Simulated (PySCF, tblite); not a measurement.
# C2H4AlBr: changes of charge, part 2 of 3

tblite 0.8.0 and PySCF 2.14.0. Atoms count from 0. The steps go on from the part before.

## (11) Harmonic vibrations (C2H4AlBr+ (doublet), [CH2][CH+][AlH][Br]): PBE0-D3(BJ)/ma-def2-SVP

What the job is given:

```
{"job": {"xc": "PBE0", "basis": "ma-def2-SVP", "d3": "d3bj", "grid": 2, "kind": "hessian"}, "charge": 1, "multiplicity": 2}
C     -1.256630     0.311346     0.555215
C     -0.466156    -0.195015    -0.412061
Al     1.544530    -0.443899    -0.231893
Br     1.966948     1.703829    -0.665293
H     -0.916602     1.040771     1.302866
H     -2.296377    -0.040538     0.660323
H     -0.872572    -0.587442    -1.361720
H      2.337271    -1.751518     0.056184
```

The program printed:

```text
coarse grid: 33936 points
cycle   1  E = -2893.9168504169  dE = -6.257e-01  |g| = 1.774e-01  |ddm| = 2.165e+00
cycle   2  E = -2893.9081412128  dE =  8.709e-03  |g| = 2.135e-01  |ddm| = 7.974e-01
cycle   3  E = -2893.9416305278  dE = -3.349e-02  |g| = 7.651e-02  |ddm| = 4.562e-01
cycle   4  E = -2893.9443780985  dE = -2.748e-03  |g| = 1.291e-02  |ddm| = 9.806e-02
cycle   5  E = -2893.9444823907  dE = -1.043e-04  |g| = 8.062e-03  |ddm| = 2.600e-02
cycle   6  E = -2893.9445240156  dE = -4.162e-05  |g| = 3.203e-03  |ddm| = 1.179e-02
cycle   7  E = -2893.9445332778  dE = -9.262e-06  |g| = 1.200e-03  |ddm| = 5.517e-03
final grid: 68872 points
cycle   8  E = -2893.9444850340  dE = -1.333e-06  |g| = 1.574e-03  |ddm| = 3.953e-03
cycle   9  E = -2893.9444839993  dE =  1.035e-06  |g| = 2.258e-03  |ddm| = 4.338e-03
cycle  10  E = -2893.9444871584  dE = -3.159e-06  |g| = 3.268e-04  |ddm| = 2.591e-03
cycle  11  E = -2893.9444873463  dE = -1.878e-07  |g| = 2.352e-04  |ddm| = 7.123e-04
cycle  12  E = -2893.9444875300  dE = -1.837e-07  |g| = 1.317e-04  |ddm| = 1.260e-03
cycle  13  E = -2893.9444875469  dE = -1.689e-08  |g| = 3.279e-05  |ddm| = 2.977e-04
cycle  14  E = -2893.9444875500  dE = -3.143e-09  |g| = 1.720e-05  |ddm| = 1.442e-04
cycle  15  E = -2893.9444875505  dE = -4.675e-10  |g| = 2.688e-06  |ddm| = 6.380e-05
cycle  16  E = -2893.9444875505  dE = -1.137e-11  |g| = 1.377e-06  |ddm| = 7.782e-06
converged SCF energy = -2893.9444875505

mode    cm-1
  1      73.5
  2      91.6
  3     200.1
  4     383.2
  5     411.1
  6     447.0
  7     494.7
  8     548.1
  9     846.8
 10     886.5
 11    1002.9
 12    1097.6
 13    1343.0
 14    1511.6
 15    2072.7
 16    3102.7
 17    3115.9
 18    3217.2
ZPE 124.686  H(298)-E 144.073  G(298)-E 41.297 kJ/mol  S 344.71 J/(mol K)
```

Run time: 6.4 min. Hardware: 1 thread of AMD EPYC, shared host; peak memory 1.9 GiB.

Zero-point energy 124.69 kJ/mol (xTB gave 116.75).

## (12) Single point (C2H4AlBr): PBE0-D3(BJ)/ma-def2-TZVP

Geometry: PBE0-D3(BJ)/ma-def2-SVP, that of another charge or spin state.

Settings changed since step 11:

```diff
@@ -1,2 +1,2 @@
-{"job": {"xc": "PBE0", "basis": "ma-def2-SVP", "d3": "d3bj", "grid": 2, "kind": "hessian"}, "charge": 1, "multiplicity": 2}
+{"job": {"kind": "sp", "xc": "PBE0", "basis": "ma-def2-TZVP", "d3": "d3bj", "grid": 2}, "charge": 0, "multiplicity": 1}
 C     -1.256630     0.311346     0.555215
```

The program printed:

```text
coarse grid: 33936 points
cycle   1  E = -2894.6827775704  dE = -8.882e-01  |g| = 4.426e-01  |ddm| = 2.390e+00
cycle   2  E = -2894.6611930544  dE =  2.158e-02  |g| = 4.905e-01  |ddm| = 1.041e+00
cycle   3  E = -2894.7280877419  dE = -6.689e-02  |g| = 9.134e-02  |ddm| = 6.523e-01
cycle   4  E = -2894.7295588970  dE = -1.471e-03  |g| = 3.626e-02  |ddm| = 8.775e-02
cycle   5  E = -2894.7298769991  dE = -3.181e-04  |g| = 1.210e-02  |ddm| = 3.298e-02
cycle   6  E = -2894.7299136873  dE = -3.669e-05  |g| = 1.091e-03  |ddm| = 9.686e-03
cycle   7  E = -2894.7299139748  dE = -2.875e-07  |g| = 4.155e-04  |ddm| = 1.608e-03
final grid: 68872 points
cycle   8  E = -2894.7299141165  dE = -1.050e-08  |g| = 5.133e-04  |ddm| = 2.366e-03
cycle   9  E = -2894.7299140648  dE =  5.170e-08  |g| = 6.907e-04  |ddm| = 1.255e-03
cycle  10  E = -2894.7299141867  dE = -1.219e-07  |g| = 9.807e-05  |ddm| = 6.812e-04
cycle  11  E = -2894.7299141893  dE = -2.564e-09  |g| = 1.240e-05  |ddm| = 7.591e-05
converged SCF energy = -2894.7299141893
```

Run time: 14 s. Hardware: 1 thread of AMD EPYC, shared host; peak memory 0.63 GiB.

## (13) Single point (C2H4AlBr+ (doublet), [CH2][CH+][AlH][Br]): PBE0-D3(BJ)/ma-def2-TZVP

Geometry: PBE0-D3(BJ)/ma-def2-SVP.

Settings changed since step 12:

```diff
@@ -1,2 +1,2 @@
-{"job": {"kind": "sp", "xc": "PBE0", "basis": "ma-def2-TZVP", "d3": "d3bj", "grid": 2}, "charge": 0, "multiplicity": 1}
+{"job": {"kind": "sp", "xc": "PBE0", "basis": "ma-def2-TZVP", "d3": "d3bj", "grid": 2}, "charge": 1, "multiplicity": 2}
 C     -1.256630     0.311346     0.555215
```

The program printed:

```text
final grid: 68872 points
cycle   1  E = -2894.3526743592  dE =  2.960e-02  |g| = 3.406e-01  |ddm| = 6.019e-01
cycle   2  E = -2894.2718197336  dE =  8.085e-02  |g| = 4.871e-01  |ddm| = 7.302e-01
cycle   3  E = -2894.4232904340  dE = -1.515e-01  |g| = 5.195e-02  |ddm| = 4.782e-01
cycle   4  E = -2894.4241158646  dE = -8.254e-04  |g| = 2.595e-02  |ddm| = 5.450e-02
cycle   5  E = -2894.4244790904  dE = -3.632e-04  |g| = 1.037e-02  |ddm| = 2.834e-02
cycle   6  E = -2894.4245419352  dE = -6.284e-05  |g| = 3.277e-03  |ddm| = 1.063e-02
cycle   7  E = -2894.4245592539  dE = -1.732e-05  |g| = 1.954e-03  |ddm| = 9.354e-03
cycle   8  E = -2894.4245628891  dE = -3.635e-06  |g| = 3.769e-04  |ddm| = 4.343e-03
cycle   9  E = -2894.4245630933  dE = -2.042e-07  |g| = 1.235e-04  |ddm| = 1.122e-03
cycle  10  E = -2894.4245631106  dE = -1.733e-08  |g| = 4.942e-05  |ddm| = 2.578e-04
cycle  11  E = -2894.4245631140  dE = -3.342e-09  |g| = 1.731e-05  |ddm| = 1.088e-04
converged SCF energy = -2894.4245631140
```

It took 31 s on 1 thread of AMD EPYC, shared host; peak memory 0.67 GiB.

## (14) Single point (C2H4AlBr− (doublet)): PBE0-D3(BJ)/ma-def2-TZVP

Geometry: PBE0-D3(BJ)/ma-def2-SVP, that of another charge or spin state.

What the job is given:

```
{"job": {"kind": "sp", "xc": "PBE0", "basis": "ma-def2-TZVP", "d3": "d3bj", "grid": 2}, "charge": -1, "multiplicity": 2}
C     -1.311234     0.333968     0.365098
C     -0.470388    -0.582796    -0.144261
Al     1.422267    -0.237408    -0.360628
Br     2.128591     1.825565     0.273073
H     -0.965635     1.327015     0.678581
H     -2.383877     0.141938     0.494942
H     -0.904010    -1.551373    -0.432892
H      2.505723    -1.239074    -0.921149
```

The program printed:

```text
final grid: 68872 points
cycle   1  E = -2894.7572761650  dE =  4.464e-03  |g| = 2.021e-01  |ddm| = 8.751e-01
cycle   2  E = -2894.7299985583  dE =  2.728e-02  |g| = 2.978e-01  |ddm| = 7.318e-01
cycle   3  E = -2894.7838322482  dE = -5.383e-02  |g| = 3.044e-02  |ddm| = 3.653e-01
cycle   4  E = -2894.7843754133  dE = -5.432e-04  |g| = 6.821e-03  |ddm| = 4.539e-02
cycle   5  E = -2894.7844247950  dE = -4.938e-05  |g| = 2.900e-03  |ddm| = 1.685e-02
cycle   6  E = -2894.7844372368  dE = -1.244e-05  |g| = 1.948e-03  |ddm| = 8.222e-03
cycle   7  E = -2894.7844426977  dE = -5.461e-06  |g| = 1.007e-03  |ddm| = 5.397e-03
cycle   8  E = -2894.7844445646  dE = -1.867e-06  |g| = 5.509e-04  |ddm| = 3.134e-03
cycle   9  E = -2894.7844450512  dE = -4.866e-07  |g| = 2.116e-04  |ddm| = 1.543e-03
cycle  10  E = -2894.7844451693  dE = -1.181e-07  |g| = 8.654e-05  |ddm| = 9.761e-04
cycle  11  E = -2894.7844451931  dE = -2.384e-08  |g| = 2.798e-05  |ddm| = 6.154e-04
cycle  12  E = -2894.7844451939  dE = -7.790e-10  |g| = 1.957e-05  |ddm| = 1.367e-04
converged SCF energy = -2894.7844451939
```

Wall time 26 s (1 thread of AMD EPYC, shared host); peak memory 0.67 GiB.

## (15) Geometry optimisation with GFN2-xTB

This step treats C₂H₄AlBr− (doublet), labelled `C=[CH][AlH-][Br]` (the label fixes atoms and charge, not where charge and spin sit).

What the job is given:

```
{"job": {"kind": "relax", "xc": "GFN2-xTB", "basis": "xTB"}, "charge": -1, "multiplicity": 2}
C     -1.295000     0.327900     0.359800
C     -0.481100    -0.574100    -0.167300
Al     1.439700    -0.245000    -0.357400
Br     2.126100     1.840200     0.252500
H     -0.968900     1.323200     0.689900
H     -2.394900     0.140200     0.486200
H     -0.903600    -1.545500    -0.443900
H      2.517200    -1.230100    -0.916100
```

The program printed:

```text
step      E/eV     max force
  0    -316.48850    2.741
  1    -316.58391    0.690
  2    -316.60690    0.531
  3    -316.63202    0.487
  4    -316.64917    0.608
  5    -316.67332    0.706
  6    -316.69708    0.617
  7    -316.72015    0.406
  8    -316.73445    0.348
  9    -316.74889    0.295
 10    -316.75742    0.474
 11    -316.77452    0.704
 12    -316.82100    1.154
 13    -316.87562    1.214
 14    -316.93791    0.911
 15    -316.99334    0.783
 16    -317.02055    0.602
 17    -317.03826    0.298
 18    -317.04795    0.290
 19    -317.05460    0.271
 20    -317.06250    0.289
 21    -317.07032    0.255
 22    -317.07548    0.160
 23    -317.07797    0.166
 24    -317.08053    0.161
 25    -317.08543    0.286
 26    -317.09161    0.297
 27    -317.09834    0.275
 28    -317.10558    0.304
 29    -317.11346    0.318
 30    -317.12127    0.378
 31    -317.12894    0.252
 32    -317.13371    0.244
 33    -317.13605    0.213
 34    -317.13836    0.222
 35    -317.14136    0.246
 36    -317.14446    0.190
 37    -317.14765    0.156
 38    -317.15100    0.194
 39    -317.15406    0.187
 40    -317.15721    0.152
 41    -317.15947    0.085
 42    -317.15990    0.071
 43    -317.16010    0.045
 44    -317.16024    0.025
 45    -317.16029    0.018
 46    -317.16031    0.017
 47    -317.16034    0.019
 48    -317.16040    0.029
 49    -317.16054    0.041
 50    -317.16076    0.047
 51    -317.16100    0.047
 52    -317.16117    0.044
 53    -317.16133    0.041
 54    -317.16155    0.052
 55    -317.16184    0.059
 56    -317.16211    0.042
 57    -317.16224    0.021
 58    -317.16226    0.007
```

Step by step: (not every step is listed)

```csv
step,energy from step 0 (eV),largest force (eV/Å)
0,0.0000,2.7408
1,-0.0954,0.6900
2,-0.1184,0.5308
3,-0.1435,0.4865
4,-0.1607,0.6083
5,-0.1848,0.7062
6,-0.2086,0.6165
7,-0.2317,0.4060
8,-0.2459,0.3481
12,-0.3325,1.1540
16,-0.5321,0.6025
20,-0.5740,0.2892
24,-0.5920,0.1611
28,-0.6171,0.3044
32,-0.6452,0.2444
36,-0.6560,0.1898
40,-0.6687,0.1516
44,-0.6717,0.0252
48,-0.6719,0.0291
52,-0.6727,0.0438
53,-0.6728,0.0411
54,-0.6730,0.0517
55,-0.6733,0.0595
56,-0.6736,0.0424
57,-0.6737,0.0207
58,-0.6738,0.0071
```

Distances of close pairs at the start and the end, largest changes first:

| bond | before (Å) | after (Å) | change (Å) |
| --- | --- | --- | --- |
| Al2–Br3 | 2.278 | 2.375 | +0.096 |
| Al2–H7 | 1.563 | 1.633 | +0.070 |
| C1–Al2 | 1.958 | 2.004 | +0.046 |
| C0–H5 | 1.123 | 1.091 | -0.032 |
| C0–C1 | 1.324 | 1.345 | +0.020 |
| C0–H4 | 1.098 | 1.083 | -0.015 |
| C1–H6 | 1.095 | 1.104 | +0.009 |

The end geometry stands in the next job.

## (16) Vibrational analysis with GFN2-xTB

What the job is given:

```
{"job": {"kind": "ir", "xc": "GFN2-xTB", "basis": "xTB"}, "charge": -1, "multiplicity": 2}
C     -1.363773     0.335104     0.302418
C     -0.433742    -0.522323    -0.153990
Al     1.547820    -0.474072     0.141001
Br     2.361742     1.754911     0.227597
H     -1.110424     1.358166     0.552121
H     -2.416835     0.083938     0.439595
H     -0.821266    -1.533137    -0.369718
H      2.276029    -0.965928    -1.235391
```

The program printed:

```text
mode    cm-1     km/mol
  1      52.7      1.01
  2      93.1      4.36
  3     189.2      6.24
  4     253.0      6.28
  5     335.2     12.53
  6     470.7     42.51
  7     514.6     66.94
  8     567.1    264.19
  9     813.2     15.61
 10     963.1      5.00
 11    1009.9      1.69
 12    1267.9     59.05
 13    1316.1    638.17
 14    1412.9     38.32
 15    1548.8     56.91
 16    2780.4    206.70
 17    2901.2    308.59
 18    3022.7     85.08
ZPE 116.706  H(298)-E 136.707  G(298)-E 32.228 kJ/mol  S 350.42 J/(mol K)
```

The strongest bands and the atoms that carry them (share of the mass-weighted mode):

| cm⁻¹ | km/mol | atoms |
| --- | --- | --- |
| 515 | 66.9 | H7 41 %, C1 23 %, Al2 15 %, H5 11 % |
| 567 | 264.2 | H7 54 %, Al2 24 %, C1 14 % |
| 1268 | 59.0 | H6 56 %, C0 13 %, C1 13 % |
| 1316 | 638.2 | H7 89 % |
| 1549 | 56.9 | C0 43 %, C1 25 %, H4 18 %, H5 14 % |
| 2780 | 206.7 | H6 91 % |
| 2901 | 308.6 | H5 91 % |
| 3023 | 85.1 | H4 93 % |

## (17) Geometry optimisation at PBE0-D3(BJ)/ma-def2-SVP

This step treats C2H4AlBr− (doublet), labelled `C=[CH][AlH-][Br]` (the label fixes atoms and charge, not where charge and spin sit).

Settings changed since step 16:

```diff
@@ -1,2 +1,2 @@
-{"job": {"kind": "ir", "xc": "GFN2-xTB", "basis": "xTB"}, "charge": -1, "multiplicity": 2}
+{"job": {"xc": "PBE0", "basis": "ma-def2-SVP", "d3": "d3bj", "grid": 1, "kind": "geom"}, "charge": -1, "multiplicity": 2}
 C     -1.363773     0.335104     0.302418
```

The program printed:

```text
step   0  E = -2894.31610595  max force = 0.017240
step   1  E = -2894.32195240  max force = 0.006384
step   2  E = -2894.32087930  max force = 0.007720
step   3  E = -2894.32232618  max force = 0.002618
step   4  E = -2894.32237961  max force = 0.005285
step   5  E = -2894.32254137  max force = 0.000659
step   6  E = -2894.32255536  max force = 0.000378
optimisation converged
```

Wall time 93 s (1 thread of AMD EPYC, shared host); peak memory 0.47 GiB.

Along the way: (the energy doesn't fall at every step)

```csv
step,energy from step 0 (eV),largest force component (eV/Å)
0,0.0000,0.8865
1,-0.1591,0.3283
2,-0.1299,0.3970
3,-0.1693,0.1346
4,-0.1707,0.2718
5,-0.1751,0.0339
6,-0.1755,0.0194
```

Close pairs (by a distance rule), those that changed most:

| bond | before (Å) | after (Å) | change (Å) |
| --- | --- | --- | --- |
| Al2–Br3 | 2.375 | 2.422 | +0.047 |
| C1–Al2 | 2.004 | 1.987 | -0.017 |
| C0–H4 | 1.083 | 1.098 | +0.015 |
| C0–H5 | 1.091 | 1.101 | +0.010 |
| Al2–H7 | 1.633 | 1.627 | -0.006 |
| C0–C1 | 1.345 | 1.348 | +0.004 |
| C1–H6 | 1.104 | 1.106 | +0.003 |

The end geometry stands in the next job.

```
                         at the end point                value
  point group (found at 0.08 Å tolerance)                   C1
rotational constants (GHz, main isotopes)  6.611, 1.689, 1.356
                                     ⟨S²⟩                0.754
```

## (18) Harmonic vibrations (C₂H₄AlBr− (doublet), C=[CH][AlH-][Br]): PBE0-D3(BJ)/ma-def2-SVP

What the job is given:

```
{"job": {"xc": "PBE0", "basis": "ma-def2-SVP", "d3": "d3bj", "grid": 2, "kind": "hessian"}, "charge": -1, "multiplicity": 2}
C     -1.289862     0.351502     0.428690
C     -0.402292    -0.596360     0.065313
Al     1.570564    -0.445948    -0.115442
Br     2.185370     1.896275    -0.075483
H     -0.975727     1.388473     0.608959
H     -2.363924     0.149053     0.563454
H     -0.833533    -1.604227    -0.084515
H      2.151073    -1.107644    -1.483171
```

The program printed:

```text
coarse grid: 33936 points
cycle   1  E = -2894.2478014907  dE = -1.060e+00  |g| = 3.082e-01  |ddm| = 2.180e+00
cycle   2  E = -2894.2080341631  dE =  3.977e-02  |g| = 4.187e-01  |ddm| = 2.157e+00
cycle   3  E = -2894.3213732596  dE = -1.133e-01  |g| = 3.299e-02  |ddm| = 7.963e-01
cycle   4  E = -2894.3220602452  dE = -6.870e-04  |g| = 2.684e-02  |ddm| = 1.192e-01
cycle   5  E = -2894.3224785131  dE = -4.183e-04  |g| = 9.174e-03  |ddm| = 1.073e-01
cycle   6  E = -2894.3225430697  dE = -6.456e-05  |g| = 3.890e-03  |ddm| = 6.180e-02
cycle   7  E = -2894.3225536070  dE = -1.054e-05  |g| = 9.282e-04  |ddm| = 1.299e-02
cycle   8  E = -2894.3225552820  dE = -1.675e-06  |g| = 2.193e-04  |ddm| = 1.163e-02
final grid: 68872 points
cycle   9  E = -2894.3224915387  dE = -6.666e-08  |g| = 1.712e-04  |ddm| = 2.712e-03
cycle  10  E = -2894.3224915423  dE = -3.582e-09  |g| = 1.905e-04  |ddm| = 9.067e-04
cycle  11  E = -2894.3224915654  dE = -2.314e-08  |g| = 4.498e-05  |ddm| = 4.595e-04
cycle  12  E = -2894.3224915669  dE = -1.435e-09  |g| = 2.253e-05  |ddm| = 1.129e-04
cycle  13  E = -2894.3224915675  dE = -6.371e-10  |g| = 8.848e-06  |ddm| = 1.017e-04
cycle  14  E = -2894.3224915676  dE = -5.821e-11  |g| = 1.814e-06  |ddm| = 2.428e-05
converged SCF energy = -2894.3224915676

mode    cm-1
  1      84.0
  2     130.8
  3     268.6
  4     321.7
  5     374.5
  6     509.4
  7     561.0
  8     606.6
  9     912.2
 10     974.8
 11    1033.0
 12    1250.7
 13    1398.0
 14    1612.0
 15    1746.4
 16    3051.3
 17    3086.4
 18    3176.5
ZPE 126.194  H(298)-E 144.878  G(298)-E 43.169 kJ/mol  S 341.13 J/(mol K)
```

Wall time 6.2 min (1 thread of AMD EPYC, shared host); peak memory 1.9 GiB.

Zero-point energy 126.19 kJ/mol (xTB gave 116.71).

## (19) Single point (C₂H₄AlBr): PBE0-D3(BJ)/ma-def2-TZVP

Geometry: PBE0-D3(BJ)/ma-def2-SVP, that of another charge or spin state.

Settings changed since step 18:

```diff
@@ -1,2 +1,2 @@
-{"job": {"xc": "PBE0", "basis": "ma-def2-SVP", "d3": "d3bj", "grid": 2, "kind": "hessian"}, "charge": -1, "multiplicity": 2}
+{"job": {"kind": "sp", "xc": "PBE0", "basis": "ma-def2-TZVP", "d3": "d3bj", "grid": 2}, "charge": 0, "multiplicity": 1}
 C     -1.289862     0.351502     0.428690
```

The program printed:

```text
coarse grid: 33936 points
cycle   1  E = -2894.6902153285  dE = -9.990e-01  |g| = 4.395e-01  |ddm| = 2.298e+00
cycle   2  E = -2894.6696187495  dE =  2.060e-02  |g| = 4.824e-01  |ddm| = 9.465e-01
cycle   3  E = -2894.7383299611  dE = -6.871e-02  |g| = 8.631e-02  |ddm| = 5.386e-01
cycle   4  E = -2894.7397549471  dE = -1.425e-03  |g| = 8.295e-03  |ddm| = 6.479e-02
cycle   5  E = -2894.7397504391  dE =  4.508e-06  |g| = 9.081e-03  |ddm| = 1.484e-02
cycle   6  E = -2894.7397733804  dE = -2.294e-05  |g| = 1.458e-03  |ddm| = 7.076e-03
cycle   7  E = -2894.7397738735  dE = -4.931e-07  |g| = 3.770e-04  |ddm| = 1.352e-03
final grid: 68872 points
cycle   8  E = -2894.7397400048  dE = -1.217e-08  |g| = 4.566e-04  |ddm| = 2.714e-03
cycle   9  E = -2894.7397399700  dE =  3.482e-08  |g| = 5.872e-04  |ddm| = 9.205e-04
cycle  10  E = -2894.7397400637  dE = -9.376e-08  |g| = 6.191e-05  |ddm| = 4.923e-04
cycle  11  E = -2894.7397400647  dE = -9.773e-10  |g| = 1.383e-05  |ddm| = 4.856e-05
converged SCF energy = -2894.7397400647
```

Wall time 13 s (1 thread of AMD EPYC, shared host); peak memory 0.64 GiB.

## (20) Single point (C₂H₄AlBr− (doublet), C=[CH][AlH-][Br]): PBE0-D3(BJ)/ma-def2-TZVP

Geometry: PBE0-D3(BJ)/ma-def2-SVP.

Settings changed since step 19:

```diff
@@ -1,2 +1,2 @@
-{"job": {"kind": "sp", "xc": "PBE0", "basis": "ma-def2-TZVP", "d3": "d3bj", "grid": 2}, "charge": 0, "multiplicity": 1}
+{"job": {"kind": "sp", "xc": "PBE0", "basis": "ma-def2-TZVP", "d3": "d3bj", "grid": 2}, "charge": -1, "multiplicity": 2}
 C     -1.289862     0.351502     0.428690
```

The program printed:

```text
final grid: 68872 points
cycle   1  E = -2894.7754477020  dE = -4.813e-03  |g| = 1.752e-01  |ddm| = 1.093e+00
cycle   2  E = -2894.7572821457  dE =  1.817e-02  |g| = 2.576e-01  |ddm| = 1.849e+00
cycle   3  E = -2894.7969911564  dE = -3.971e-02  |g| = 4.604e-02  |ddm| = 3.688e-01
cycle   4  E = -2894.7980443349  dE = -1.053e-03  |g| = 7.070e-03  |ddm| = 5.134e-02
cycle   5  E = -2894.7980818692  dE = -3.753e-05  |g| = 2.701e-03  |ddm| = 4.202e-02
cycle   6  E = -2894.7980884905  dE = -6.621e-06  |g| = 1.142e-03  |ddm| = 2.259e-02
cycle   7  E = -2894.7980908907  dE = -2.400e-06  |g| = 5.491e-04  |ddm| = 8.524e-03
cycle   8  E = -2894.7980919691  dE = -1.078e-06  |g| = 3.559e-04  |ddm| = 4.993e-03
cycle   9  E = -2894.7980924070  dE = -4.379e-07  |g| = 1.945e-04  |ddm| = 4.823e-03
cycle  10  E = -2894.7980925374  dE = -1.304e-07  |g| = 8.600e-05  |ddm| = 1.375e-03
cycle  11  E = -2894.7980925588  dE = -2.135e-08  |g| = 2.060e-05  |ddm| = 5.627e-04
cycle  12  E = -2894.7980925593  dE = -5.712e-10  |g| = 1.132e-05  |ddm| = 8.696e-04
converged SCF energy = -2894.7980925593
```

It took 30 s on 1 thread of AMD EPYC, shared host; peak memory 0.68 GiB.

(Part 2 of 3 ends here.)
